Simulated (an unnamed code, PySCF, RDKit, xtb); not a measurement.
# BBrF2: which of the isomers drawn lies lowest?, part 2 of 2

Which of a sample of isomers of BBrF2 is the most stable in the gas at 298.15 K, and what are its properties? The sample is small against all isomers, and the most stable one of this formula need not be in it. One structure proposed beforehand is put among the starts (marked given), to see whether the search confirms or beats it.

xtb, the unnamed code and PySCF; isolated molecules.

### 14 NMR shieldings (GIAO PBE0/pcSseg-1)

An in-house driver calls PySCF's response routines at GIAO PBE0/pcSseg-1; it has no typed input.

The program printed:

```text
coarse grid: 23112 points
cycle   1  E = -2797.9683570626  dE = -7.316e-01  |g| = 9.031e-01  |ddm| = 1.910e+00
cycle   2  E = -2797.9112895840  dE =  5.707e-02  |g| = 9.569e-01  |ddm| = 6.941e-01
cycle   3  E = -2798.0311840926  dE = -1.199e-01  |g| = 1.932e-01  |ddm| = 4.828e-01
cycle   4  E = -2798.0361432840  dE = -4.959e-03  |g| = 2.864e-02  |ddm| = 8.436e-02
cycle   5  E = -2798.0362052158  dE = -6.193e-05  |g| = 3.417e-03  |ddm| = 1.561e-02
cycle   6  E = -2798.0362080622  dE = -2.846e-06  |g| = 1.197e-03  |ddm| = 3.973e-03
final grid: 47496 points
cycle   7  E = -2798.0361335021  dE =  1.156e-07  |g| = 1.416e-03  |ddm| = 2.258e-03
cycle   8  E = -2798.0361333023  dE =  1.998e-07  |g| = 1.722e-03  |ddm| = 2.742e-03
cycle   9  E = -2798.0361339906  dE = -6.884e-07  |g| = 4.978e-05  |ddm| = 1.504e-03
cycle  10  E = -2798.0361339910  dE = -3.947e-10  |g| = 4.668e-06  |ddm| = 3.774e-05
converged SCF energy = -2798.0361339910

GIAO shielding tensors (ppm)
atom      isotropic    diamagn.    paramagn.     s11        s22        s33       span
  0 B       75.146     192.942    -117.796     61.811     73.066     90.560     28.750
  1 Br    2508.559    3124.073    -615.514   2142.513   2499.413   2883.751    741.239
  2 F      225.176     466.880    -241.704     54.681    290.546    330.300    275.619
  3 F      225.179     466.946    -241.766     54.686    290.551    330.301    275.615
```

Isotropic shieldings, averaged over atoms that the bond graph makes equivalent (absolute, not shifts; non-relativistic, which misses 10 ppm and more beside bromine and heavier atoms):

```tsv
atoms	shielding (ppm)
B1	75.1
Br2	2508.6
F3, F4	225.2
```

### 15 The cation at the same geometry (PBE0/def2-TZVPD)

File input.yaml:

```yaml
crystal:
  periodic: [false, false, false]
  atoms:
    - {symbol: B, position_ang: [-0.113275, -0.078000, -0.027512]}
    - {symbol: Br, position_ang: [1.569836, 0.755132, 0.269898]}
    - {symbol: F, position_ang: [-0.201604, -1.381410, -0.118239]}
    - {symbol: F, position_ang: [-1.199557, 0.643979, -0.144347]}
basis:
  gaussian: {orbitals: def2-TZVPD}
total_charge: 1
magnetization: {spin_polarized: true, initial_magnetization: 1}
hamiltonian: {xc: {name: PBE0}}
```

Started as:

```
$ dft run input.yaml --threads 2 --pin off --max-ram 5220MiB --events-out events.jsonl --progress --plain --runs-dir runs
```

The program printed:

```text
Warning: RAYON_NUM_THREADS=2 ignored (pool sized by the plan → 2); use --threads N
Functional definition: PBE0
  name "PBE0"
  parameter a = 0.25
  parameter kappa = 0.804
  parameter beta = 0.06672455060314922
  exchange = (1 - a)*pbe_x(kappa = kappa, mu = beta*pi^2/3) + a*exact_x
  correlation = pbe_c(beta = beta)
1031 factors; their error is unknown
mean field evaluation 1: about -76126.1016 eV, gradient 5.9e1 eV
mean field evaluation 2: about -76080.9918 eV, gradient 1.2e2 eV
mean field evaluation 4: about -76136.8891 eV, gradient 3.8e0 eV
mean field evaluation 8: about -76137.2793 eV, gradient 2.9e-1 eV
mean field evaluation 16: about -76137.2794 eV, gradient 1.9e-5 eV
mean field -76137.27936826 eV, -2797.9934090820 hartree, gradient 1.5e-6 eV, S^2 0.753613; 1 other end points of the search recorded, 0 dependent functions left out
reference -76137.27940100 eV, -2797.9934102852 hartree; 29, 28 occupied and 145, 146 virtual orbitals, 1031 factors
Total energy: -76137.27940100 eV, -2797.9934102852 hartree
```

It took 14 s on 2 threads of Arm Neoverse V1, shared host; peak memory 0.75 GiB.

Difference from the parent: 11.81 eV.

### 16 The anion at the same geometry (PBE0/def2-TZVPD)

input.yaml: that of step 15 with these lines changed.

```diff
@@ -1 +1,3 @@
+basis:
+  gaussian: {orbitals: def2-TZVPD}
 crystal:
@@ -7,6 +9,5 @@
     - {symbol: F, position_ang: [-1.199557, 0.643979, -0.144347]}
-basis:
-  gaussian: {orbitals: def2-TZVPD}
-total_charge: 1
+total_charge: -1
 magnetization: {spin_polarized: true, initial_magnetization: 1}
-hamiltonian: {xc: {name: PBE0}}
+hamiltonian: {xc: pbe0}
+scf: {lower_state_search: off}
```

Started as:

```
$ dft run input.yaml --threads 2 --pin off --max-ram 5220MiB --events-out events.jsonl --progress --plain --runs-dir runs
```

The program printed, cut to the lines that bear on the results:

```text
Warning: RAYON_NUM_THREADS=2 ignored (pool sized by the plan → 2); use --threads N
Functional definition: PBE0
  name "PBE0"
[...]
1031 factors; their error is unknown
[...]
a density is far from that of the atoms, so the factors are made again for it
1187 factors; integrals over basis functions are off by at most 1.0e-3 eV
mean field -76148.52354500 eV, -2798.4066249557 hartree, gradient 3.1e-6 eV, S^2 0.750161; 0 other end points of the search recorded, 0 dependent functions left out
reference -76148.52356700 eV, -2798.4066257642 hartree; 30, 29 occupied and 144, 145 virtual orbitals, 1187 factors
Total energy: -76148.52356700 eV, -2798.4066257642 hartree
Checks for a lower state left out: stability, starts, cluster_reference, orbital_swaps, neighbouring_geometries, increment
```

It took 6.9 s on 2 threads of Arm Neoverse V1, shared host; peak memory 0.46 GiB.

Parent less the species with the added electron: -0.56 eV. The extra electron isn't bound at this geometry, so the number measures the basis, not the molecule.

### 17 The triplet at the same geometry (PBE0/def2-TZVPD)

File input.yaml:

```yaml
crystal:
  periodic: [false, false, false]
  atoms:
    - {symbol: B, position_ang: [-0.113275, -0.078000, -0.027512]}
    - {symbol: Br, position_ang: [1.569836, 0.755132, 0.269898]}
    - {symbol: F, position_ang: [-0.201604, -1.381410, -0.118239]}
    - {symbol: F, position_ang: [-1.199557, 0.643979, -0.144347]}
basis:
  gaussian:
    orbitals: def2-TZVPD
magnetization:
  spin_polarized: true
  initial_magnetization: 2
hamiltonian:
  xc: {name: PBE0}
```

Started as:

```
$ dft run input.yaml --threads 2 --pin off --max-ram 5220MiB --events-out events.jsonl --progress --plain --runs-dir runs
```

The program printed:

```text
Warning: RAYON_NUM_THREADS=2 ignored (pool sized by the plan → 2); use --threads N
Functional definition: PBE0
  name "PBE0"
  parameter a = 0.25
  parameter kappa = 0.804
  parameter beta = 0.06672455060314922
  exchange = (1 - a)*pbe_x(kappa = kappa, mu = beta*pi^2/3) + a*exact_x
  correlation = pbe_c(beta = beta)
1031 factors; their error is unknown
mean field evaluation 1: about -76137.3446 eV, gradient 3.4e1 eV
mean field evaluation 2: about -76109.2845 eV, gradient 8.4e1 eV
mean field evaluation 4: about -76141.7227 eV, gradient 1.5e0 eV
mean field evaluation 8: about -76142.0655 eV, gradient 2.8e-1 eV
mean field evaluation 16: about -76142.0656 eV, gradient 7.6e-5 eV
mean field evaluation 32: about -76142.0676 eV, gradient 7.6e-2 eV
mean field evaluation 64: about -76141.6946 eV, gradient 7.1e-1 eV
mean field -76142.06765957 eV, -2798.1693755422 hartree, gradient 5.7e-6 eV, S^2 2.006125; 9 other end points of the search recorded, 0 dependent functions left out
reference -76142.06770145 eV, -2798.1693770811 hartree; 30, 28 occupied and 144, 146 virtual orbitals, 1031 factors
Total energy: -76142.06770145 eV, -2798.1693770811 hartree
```

Wall time 57 s (2 threads of Arm Neoverse V1, shared host); peak memory 0.72 GiB.

It lies 7.02 eV above the singlet.

### 18 Stability of the closed-shell solution (PBE0/def2-SVP)

File input.py:

```python
# FB(F)Br
from pyscf import gto, dft

mol = gto.M(
    atom=[
    ('B', (-0.113275, -0.078000, -0.027512)),
    ('Br', (1.569836, 0.755132, 0.269898)),
    ('F', (-0.201604, -1.381410, -0.118239)),
    ('F', (-1.199557, 0.643979, -0.144347)),
],
    verbose=3,
    basis='def2-svp',
    spin=0,
    max_memory=3720,
)

mf = dft.RKS(mol, xc='pbe0')
mf = mf.density_fit(auxbasis='def2-universal-jkfit')
mf.grids.level = 3
mf.max_cycle = 100
mf.kernel()
if not mf.converged:
    mf = mf.newton().run(mf.mo_coeff, mf.mo_occ)

etot = mf.e_tot
print('Final energy', etot)
mo_i, mo_e, stable_i, stable_e = mf.stability(internal=True, external=True, return_status=True)
print('stable: internal', stable_i, 'external', stable_e)
```

Started as:

```
$ OMP_NUM_THREADS=2 python input.py
```

The program printed:

```text
converged SCF energy = -2797.84349265986
Final energy -2797.843492659855
<class 'pyscf.df.df_jk.DFRKS'> wavefunction is stable in the internal stability analysis
<class 'pyscf.df.df_jk.DFRKS'> wavefunction is stable in the real -> complex stability analysis
<class 'pyscf.df.df_jk.DFRKS'> wavefunction is stable in the RHF/RKS -> UHF/UKS stability analysis
stable: internal True external True
```

### 19 Results

The summary covers parts 1 to 2.

| quantity | value |
| --- | --- |
| lowest structure found | FB(F)Br, singlet, C2v |
| funnel | 2 starts, 1 minima at GFN2-xTB, 2 screening runs, 2 relaxed, 1 ranked |
| harmonic wavenumbers, lowest and highest (PBE0-D4/def2-SVP) | 299 and 1482 cm⁻¹ |
| rotational constants, same geometry | 0.3481, 0.09321, 0.07352 cm⁻¹ |
| dipole moment (PBE0/def2-TZVPD) | 0.29 D |
| HOMO energy (PBE0/def2-TZVPD) | -9.11 eV |
| LUMO energy (PBE0/def2-TZVPD) | -0.48 eV |
| HOMO–LUMO gap (PBE0/def2-TZVPD) | 8.63 eV |
| lowest excitation (TD-CAM-B3LYP/def2-SVPD) | 6.99 eV (f = 0.000) |
| strongest of the states computed, same level | 7.83 eV (f = 0.106) |
| lowest triplet excitation, same level, Tamm-Dancoff | 6.83 eV |
| vertical ionisation energy | 11.81 eV |
| vertical electron affinity | -0.56 eV (unbound: the value depends on the basis) |
| vertical triplet less singlet | +7.02 eV |

**Reading.** `FB(F)Br` comes out lowest. The structure proposed beforehand is the winner. The search is not exhaustive (a finite list of starts, one conformer a finalist), so a lower isomer can't be ruled out. Only 1 drawn pattern was tried, so whole families of isomers are missing, and the result ranks this sample alone.
